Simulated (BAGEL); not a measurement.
# GaSiNH6 (SMILES N[SiH2][GaH2]) at HF/cc-pVDZ (density fitting with qzvpp-jkfit)

Aim: the vertical ionisation energy of GaSiNH6 at HF/cc-pVDZ (density fitting with qzvpp-jkfit), from 2 runs. 

The results are computed with BAGEL 1.2.2.

26 further runs of the same task are left out: 5 that didn't finish, 21 set aside as unsound or not needed.

## (1) The molecule

GaSiNH6 has 9 atoms, charge 0, and is taken as a singlet. As SMILES, `N[SiH2][GaH2]`. The shape comes from GFN2-xTB, which is rough for such elements, and wasn't checked as a minimum. This is one conformer, not always the lowest.

Bond lengths: N1–Si2 1.735 Å, Si2–Ga3 2.411 Å, N1–H4 1.010 Å, N1–H5 1.009 Å, Si2–H6 1.475 Å, Si2–H7 1.490 Å, Ga3–H8 1.631 Å, Ga3–H9 1.620 Å. Some angles: N1–Si2–Ga3 103.4°, N1–Si2–H6 103.8°, N1–Si2–H7 114.3°, Ga3–Si2–H6 115.5°, Ga3–Si2–H7 113.6°, Si2–N1–H4 118.1°, Si2–N1–H5 119.3°, Si2–Ga3–H8 126.0°, Si2–Ga3–H9 128.8°, H6–Si2–H7 106.1°.

## (2) A single-point energy at HF/cc-pVDZ (density fitting with qzvpp-jkfit)

Input file input.json:

```json
{ "bagel": [

{
  "title": "molecule",
  "basis": "cc-pvdz.json",
  "df_basis": "qzvpp-jkfit",
  "angstrom": true,
  "geometry": [
    { "atom": "N", "xyz": [   -1.030880,    0.725960,   -0.986130 ] },
    { "atom": "Si", "xyz": [    0.536880,    0.645740,   -0.247540 ] },
    { "atom": "Ga", "xyz": [    0.344230,   -1.214740,    1.273310 ] },
    { "atom": "H", "xyz": [   -1.438600,   -0.130530,   -1.331720 ] },
    { "atom": "H", "xyz": [   -1.236870,    1.477510,   -1.626930 ] },
    { "atom": "H", "xyz": [    0.695590,    1.968640,    0.385520 ] },
    { "atom": "H", "xyz": [    1.664310,    0.511690,   -1.212470 ] },
    { "atom": "H", "xyz": [    0.194170,   -2.783820,    0.854400 ] },
    { "atom": "H", "xyz": [    0.271170,   -1.200460,    2.891570 ] }
  ]
},
{ "title": "hf" },
{ "title": "print", "file": "orbitals.molden", "orbitals": true }

]}
```

The basis set cc-pVDZ is read from a file made from the Basis Set Exchange's data (not shown).

The run is started by

```bash
$ BAGEL_NUM_THREADS=1 BAGEL input.json > input.out
```

The program printed:

```text
* using 1 threads per process

  ===============================================================
  ===============================================================

  *** Geometry ***

  { "atom" : "N", "xyz" : [     -1.948081,      1.371866,     -1.863516 ] },
  { "atom" : "Si", "xyz" : [      1.014556,      1.220272,     -0.467783 ] },
  { "atom" : "Ga", "xyz" : [      0.650500,     -2.295526,      2.406207 ] },
  { "atom" : "H", "xyz" : [     -2.718560,     -0.246666,     -2.516586 ] },
  { "atom" : "H", "xyz" : [     -2.337346,      2.792089,     -3.074452 ] },
  { "atom" : "H", "xyz" : [      1.314475,      3.720190,      0.728527 ] },
  { "atom" : "H", "xyz" : [      3.145090,      0.966954,     -2.291236 ] },
  { "atom" : "H", "xyz" : [      0.366928,     -5.260657,      1.614582 ] },
  { "atom" : "H", "xyz" : [      0.512437,     -2.268541,      5.464275 ] },

  Number of auxiliary basis functions:      579

  Since a DF basis is specified, we compute 2- and 3-index integrals:
    o Being stored without compression. Storage requirement is 0.037 GB

  Number of basis functions:       89
  Number of electrons      :       58

    * METHOD: MOLECULE                             0.34

  *** RHF ***

  === Nuclear Repulsion ===
   233.5308123156

      * DIIS with orbital gradients will be used.

  === RHF iteration (cc-pvdz.json) ===
      0      -2269.89020965          0.01518125           0.13
      1      -2270.02597231          0.00985464           0.12
      2      -2270.08304510          0.00125849           0.12
      3      -2270.08470752          0.00020310           0.12
      4      -2270.08474221          0.00005614           0.12
      5      -2270.08474555          0.00001286           0.12
      6      -2270.08474583          0.00000430           0.12
      7      -2270.08474586          0.00000142           0.12
      8      -2270.08474586          0.00000033           0.12
      9      -2270.08474586          0.00000008           0.12
     10      -2270.08474586          0.00000002           0.12
     11      -2270.08474586          0.00000001           0.12
    * SCF iteration converged.

    * Permanent dipole moment:
           (    0.106466,    -0.200030,     0.623383) a.u.

    * METHOD: HF                                   1.73

    * METHOD: PRINT                                0.01

  ===============================================================
```

Wall time 2.3 s (1 thread of Arm Neoverse V2, shared host); peak memory 0.15 GiB.

## (3) The doublet cation at the same level

Input file calc.json:

```json
{ "bagel" : [

{
  "title" : "molecule",
  "basis" : "cc-pvdz.json",
  "df_basis" : "qzvpp-jkfit",
  "angstrom" : "true",
  "geometry" : [
    { "atom" : "N", "xyz" : [      -1.030880,       0.725960,      -0.986130 ] },
    { "atom" : "Si", "xyz" : [       0.536880,       0.645740,      -0.247540 ] },
    { "atom" : "Ga", "xyz" : [       0.344230,      -1.214740,       1.273310 ] },
    { "atom" : "H", "xyz" : [      -1.438600,      -0.130530,      -1.331720 ] },
    { "atom" : "H", "xyz" : [      -1.236870,       1.477510,      -1.626930 ] },
    { "atom" : "H", "xyz" : [       0.695590,       1.968640,       0.385520 ] },
    { "atom" : "H", "xyz" : [       1.664310,       0.511690,      -1.212470 ] },
    { "atom" : "H", "xyz" : [       0.194170,      -2.783820,       0.854400 ] },
    { "atom" : "H", "xyz" : [       0.271170,      -1.200460,       2.891570 ] }
  ]
},

{ "title" : "uhf", "charge" : 1, "nopen" : 1 },

{ "title" : "print", "file" : "orbitals.molden", "orbitals" : "true" }

]}
```

The basis set cc-pVDZ is read from a file made from the Basis Set Exchange's data (not shown).

The run is started by

```bash
$ BAGEL_NUM_THREADS=1 BAGEL calc.json > calc.out
```

The program printed:

```text
* using 1 threads per process

  ===============================================================
  ===============================================================

  *** Geometry ***

  { "atom" : "N", "xyz" : [     -1.948081,      1.371866,     -1.863516 ] },
  { "atom" : "Si", "xyz" : [      1.014556,      1.220272,     -0.467783 ] },
  { "atom" : "Ga", "xyz" : [      0.650500,     -2.295526,      2.406207 ] },
  { "atom" : "H", "xyz" : [     -2.718560,     -0.246666,     -2.516586 ] },
  { "atom" : "H", "xyz" : [     -2.337346,      2.792089,     -3.074452 ] },
  { "atom" : "H", "xyz" : [      1.314475,      3.720190,      0.728527 ] },
  { "atom" : "H", "xyz" : [      3.145090,      0.966954,     -2.291236 ] },
  { "atom" : "H", "xyz" : [      0.366928,     -5.260657,      1.614582 ] },
  { "atom" : "H", "xyz" : [      0.512437,     -2.268541,      5.464275 ] },

  Number of auxiliary basis functions:      579

  Since a DF basis is specified, we compute 2- and 3-index integrals:
    o Being stored without compression. Storage requirement is 0.037 GB

  Number of basis functions:       89
  Number of electrons      :       58

    * METHOD: MOLECULE                             0.34

  *** Open-shell HF ***

  === Nuclear Repulsion ===
   233.5308123156

      * DIIS with orbital gradients will be used.

  === UHF iteration (cc-pvdz.json) ===
      0      -2269.54627453          0.02883595           0.24
      1      -2269.67565970          0.02191681           0.24
      2      -2269.71886770          0.01312651           0.24
      3      -2269.74880714          0.00126222           0.23
      4      -2269.74966506          0.00034762           0.24
      5      -2269.74979857          0.00017067           0.24
      6      -2269.74985550          0.00009598           0.24
      7      -2269.74987959          0.00007347           0.23
      8      -2269.74990472          0.00005877           0.24
      9      -2269.74992148          0.00005104           0.24
[... 18 lines of this table left out ...]
     28      -2269.74998973          0.00000005           0.23
     29      -2269.74998973          0.00000003           0.23
     30      -2269.74998973          0.00000001           0.23
     31      -2269.74998973          0.00000001           0.24
    * SCF iteration converged.

    * S^2 (UHF) is 0.7760

    * Permanent dipole moment:
           (   -0.182784,    -0.385180,     0.814415) a.u.

    * METHOD: UHF                                  7.75

    * METHOD: PRINT                                0.01

  ===============================================================
```

Wall time 8.4 s (1 thread of Arm Neoverse V2, shared host); peak memory 0.15 GiB.

## (4) Outcome

Level: HF/cc-pVDZ (density fitting with qzvpp-jkfit).

```
                                          quantity           value
                     singlet GaSiNH6: total energy  -2270.08475 Eh
                    singlet GaSiNH6: dipole moment          1.69 D
                      singlet GaSiNH6: HOMO energy       -10.02 eV
                      singlet GaSiNH6: LUMO energy         0.83 eV
                    singlet GaSiNH6: HOMO–LUMO gap        10.85 eV
                      doublet cation: total energy  -2269.74999 Eh
                              doublet cation: ⟨S²⟩           0.776
vertical ionisation energy (to the doublet cation)        9.109 eV
```

**Reading.** The vertical ionisation energy comes to 9.11 eV (210 kcal/mol). The negative HOMO energy of the first species, 10.02 eV, lies 0.91 eV above that difference.
